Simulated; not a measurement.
# Au on Nb(110): molecular dynamics, part 3 of 3

Purpose: to see how the atoms of the slab or sheet move when hot. The start is relaxed first. Runs: 90 steps of 3 fs under a Nosé-Hoover thermostat at 300 K; 130 steps of 4.5 fs under a Nosé-Hoover thermostat at 600 K. The slab cell is 2×2, 4 layers thick, and the adsorbate is set down on it by hand.

DFT PBE, plane waves, PAW, scalar-relativistic, no spin polarisation. Earlier steps stand in the parts before.

### Step 11. Snapshots as a file

Positions (Å) and forces (eV/Å):

```xyz
17
Lattice="6.600 0.000 0.000 3.300 4.667 0.000 0.000 0.000 18.000" Properties=species:S:1:pos:R:3:forces:R:3 pbc="T T T" time_fs=99.0 T=532 dE=0.1516
Nb    0.000    2.333    1.000   -0.099   -0.134    0.452
Nb    3.300    2.333    1.000   -0.126   -0.172    0.263
Nb    1.650    4.667    1.000   -0.014   -0.024    0.361
Nb    4.950    4.667    1.000   -0.065    0.145    0.012
Nb    0.145   -0.039    3.322   -0.827    0.270   -0.096
Nb    3.221    0.046    3.351    1.123   -1.037   -0.211
Nb    1.687    2.352    3.314   -0.136    0.382   -0.385
Nb    4.917    2.223    3.313    1.151    0.794   -0.271
Nb    0.236    2.377    5.682   -1.249   -0.388    0.365
Nb    3.419    2.347    5.636   -0.357   -0.121    0.717
Nb    1.777    4.693    5.768   -0.339    0.274   -0.824
Nb    5.068    4.638    5.781   -0.156    0.565    0.196
Nb   -0.041    0.185    7.944    0.422   -0.369    0.290
Nb    3.442    0.079    8.060   -0.090    0.122   -0.021
Nb    1.557    2.414    8.205    0.517   -0.534    0.045
Nb    4.981    2.448    7.995    0.185    0.288    0.211
Au    4.909    4.875   10.277    0.059   -0.062   -1.106
17
Lattice="6.600 0.000 0.000 3.300 4.667 0.000 0.000 0.000 18.000" Properties=species:S:1:pos:R:3:forces:R:3 pbc="T T T" time_fs=193.5 T=576 dE=0.2272
Nb    0.000    2.333    1.000    0.151   -0.060   -0.316
Nb    3.300    2.333    1.000    0.370    0.016   -0.109
Nb    1.650    4.667    1.000    0.270   -0.356    0.008
Nb    4.950    4.667    1.000    0.085   -0.228    0.006
Nb   -0.028   -0.065    3.277    1.019    0.398    0.190
Nb    3.486   -0.175    3.265   -1.174    1.359    0.241
Nb    1.788    2.221    3.245   -0.536   -0.158    0.460
Nb    5.080    2.354    3.223   -1.050   -0.759    0.521
Nb   -0.114    2.259    5.826    1.415    1.015   -0.638
Nb    3.350    2.270    5.793    0.299    0.830   -0.862
Nb    1.707    4.602    5.565   -0.241   -0.180    0.488
Nb    4.988    4.758    5.729    0.018   -0.944   -0.207
Nb   -0.064    0.084    7.938   -0.385    0.099   -0.439
Nb    3.607    0.068    7.987   -0.245   -0.622   -0.242
Nb    1.850    2.330    8.040   -0.454   -0.223    0.046
Nb    4.903    2.507    8.105    0.385   -0.035    0.026
Au    5.025    4.891    9.917    0.071   -0.151    0.827
17
Lattice="6.600 0.000 0.000 3.300 4.667 0.000 0.000 0.000 18.000" Properties=species:S:1:pos:R:3:forces:R:3 pbc="T T T" time_fs=292.5 T=638 dE=0.3736
Nb    0.000    2.333    1.000   -0.199    0.075    0.009
Nb    3.300    2.333    1.000   -0.271    0.034    0.266
Nb    1.650    4.667    1.000   -0.091    0.164    0.224
Nb    4.950    4.667    1.000   -0.131    0.070   -0.143
Nb    0.055    0.025    3.274   -0.800   -0.234   -0.523
Nb    3.197    0.058    3.289    0.674   -0.222   -0.592
Nb    1.507    2.434    3.310    1.545   -0.581   -1.367
Nb    4.913    2.297    3.362    0.428    0.479   -1.718
Nb    0.157    2.406    5.550   -1.342   -1.196    0.880
Nb    3.425    2.371    5.440   -1.183   -0.366    1.852
Nb    1.652    4.722    5.521    0.871   -0.298    0.544
Nb    4.981    4.559    5.592    0.220    1.390    1.018
Nb   -0.092    0.011    7.859   -0.217   -0.004   -0.350
Nb    3.588   -0.287    7.819    0.070    1.009    0.107
Nb    1.833    2.129    7.854    0.625    0.214   -0.285
Nb    4.964    2.488    8.071   -0.002   -0.397   -0.574
Au    5.141    4.855    9.826   -0.196   -0.137    0.649
17
Lattice="6.600 0.000 0.000 3.300 4.667 0.000 0.000 0.000 18.000" Properties=species:S:1:pos:R:3:forces:R:3 pbc="T T T" time_fs=391.5 T=489 dE=0.8755
Nb    0.000    2.333    1.000    0.239   -0.093   -0.949
Nb    3.300    2.333    1.000    0.098   -0.121   -1.369
Nb    1.650    4.667    1.000   -0.108    0.237   -0.742
Nb    4.950    4.667    1.000   -0.043    0.397   -0.884
Nb   -0.034    0.078    3.130    0.360   -0.410    0.948
Nb    3.301    0.100    3.156    0.502   -1.702    0.823
Nb    1.804    2.259    3.095   -1.817    1.498    1.469
Nb    4.917    2.427    3.029    0.475   -0.333    1.849
Nb   -0.095    2.334    5.527    1.498   -0.780   -0.617
Nb    3.298    2.288    5.657    0.684   -0.365   -1.801
Nb    1.746    4.511    5.554   -0.529    1.243   -0.742
Nb    5.013    4.656    5.674   -0.565    0.402   -0.770
Nb   -0.003    0.108    7.962    0.180   -0.584   -0.110
Nb    3.588   -0.051    7.862   -0.303   -0.804    0.723
Nb    1.887    2.142    7.728   -1.134    0.266    0.793
Nb    4.977    2.186    7.601    0.516    1.075    1.762
Au    5.170    4.753    9.992   -0.053    0.074   -0.385
17
Lattice="6.600 0.000 0.000 3.300 4.667 0.000 0.000 0.000 18.000" Properties=species:S:1:pos:R:3:forces:R:3 pbc="T T T" time_fs=486.0 T=1011 dE=0.1776
Nb    0.000    2.333    1.000    0.053   -0.184    0.198
Nb    3.300    2.333    1.000    0.012   -0.207    0.213
Nb    1.650    4.667    1.000    0.111   -0.292    0.278
Nb    4.950    4.667    1.000    0.169   -0.260    0.229
Nb    0.077   -0.135    3.275   -0.060    0.389   -0.264
Nb    3.390   -0.166    3.242   -0.812    1.488   -0.032
Nb    1.629    2.307    3.385    1.010   -1.153   -0.847
Nb    5.040    2.161    3.441   -0.313    0.764   -1.370
Nb    0.183    2.168    5.711   -1.023    1.587   -0.240
Nb    3.413    2.247    5.599   -0.801    0.682    0.871
Nb    1.675    4.709    5.611    0.497   -1.771    0.223
Nb    4.988    4.600    5.609    0.897   -0.700    0.792
Nb   -0.023   -0.178    7.983   -0.196    0.084    0.315
Nb    3.595    0.019    8.079    0.072    0.468   -0.282
Nb    1.589    2.303    7.920    0.881   -0.593    0.255
Nb    5.149    2.486    7.867   -0.146   -0.274   -0.071
Au    5.123    4.648   10.082   -0.350   -0.026   -0.267
17
Lattice="6.600 0.000 0.000 3.300 4.667 0.000 0.000 0.000 18.000" Properties=species:S:1:pos:R:3:forces:R:3 pbc="T T T" time_fs=585.0 T=909 dE=0.2801
Nb    0.000    2.333    1.000   -0.145    0.023    0.149
Nb    3.300    2.333    1.000    0.087    0.008    0.218
Nb    1.650    4.667    1.000   -0.062   -0.160    0.441
Nb    4.950    4.667    1.000   -0.003   -0.303    0.154
Nb    0.042   -0.108    3.393   -0.169    0.653   -0.199
Nb    3.283   -0.050    3.414    0.505    0.204   -0.290
Nb    1.638    2.275    3.183    0.313    0.133    1.141
Nb    4.999    2.330    3.236   -0.069   -0.694    0.644
Nb    0.078    2.324    5.776    0.047   -0.581    0.092
Nb    3.428    2.235    5.911    0.260    0.504   -0.566
Nb    1.809    4.496    5.705   -0.152    0.734    0.199
Nb    5.110    4.641    5.937   -0.784   -0.299   -0.375
Nb   -0.111   -0.200    8.239   -0.480    0.159   -1.109
Nb    3.699    0.184    8.118    0.097   -0.727   -0.139
Nb    1.745    2.002    8.300   -0.424    0.723   -0.789
Nb    5.212    2.531    8.357    0.331   -0.608   -0.852
Au    4.954    4.571   10.143    0.649    0.232    1.281
```

Reading of run 2. Against a set 600 K the second half averages 754 K with a spread of 155 K (in equilibrium 13 atoms would scatter by about 136 K, over a far longer run). The conserved energy strays from its start by at most 0.35 meV/atom, 0.5 % of the mean kinetic energy, which is good for a step of 4.5 fs. No atom gets farther than 0.69 Å from its start, with the drift of the whole removed, against a typical distance of 2.7 Å between sites at the start.

### Step 12. Results

The summary covers parts 1 to 3.

```
                                     quantity                                    value
                      relaxation of the start                 11 moves, 1.107 eV lower
                                run 1: length                         90 steps of 3 fs
      run 1: temperature, first and last step                            300 and 313 K
              run 1: temperature, second half            mean 249 K, from 186 to 313 K
         run 1: potential energy, second half  +37 meV/atom from this run's first step
run 1: largest change of the conserved energy                            0.06 meV/atom
 run 1: mean square displacement, second half                    Au 0.105, Nb 0.050 Å²
                                run 2: length                      130 steps of 4.5 fs
      run 2: temperature, first and last step                            600 and 909 K
              run 2: temperature, second half           mean 754 K, from 480 to 1086 K
         run 2: potential energy, second half  +28 meV/atom from this run's first step
run 2: largest change of the conserved energy                            0.35 meV/atom
 run 2: mean square displacement, second half                    Au 0.171, Nb 0.100 Å²
```

In words: Mean temperatures of the second halves: 249 K, 754 K. In the last run: no atom gets farther than 0.69 Å from its start, with the drift of the whole removed, against a typical distance of 2.7 Å between sites at the start. Averages from a run of 585 fs with 17 atoms are rough.

Wall time of the runs with 17 atoms in the input: PBE relaxation, 93 s; PBE dynamics run (2 runs), 9 to 15 min each. They ran on 2 threads of Arm Neoverse V2. Launch command: `dft run input.yaml --threads 2 --pin off --max-ram 5120MiB --backend cpu --events-out ev --progress --plain --runs-dir out`. Each time covers all that its run computed. The hosts were shared with other jobs. The program was a development build.
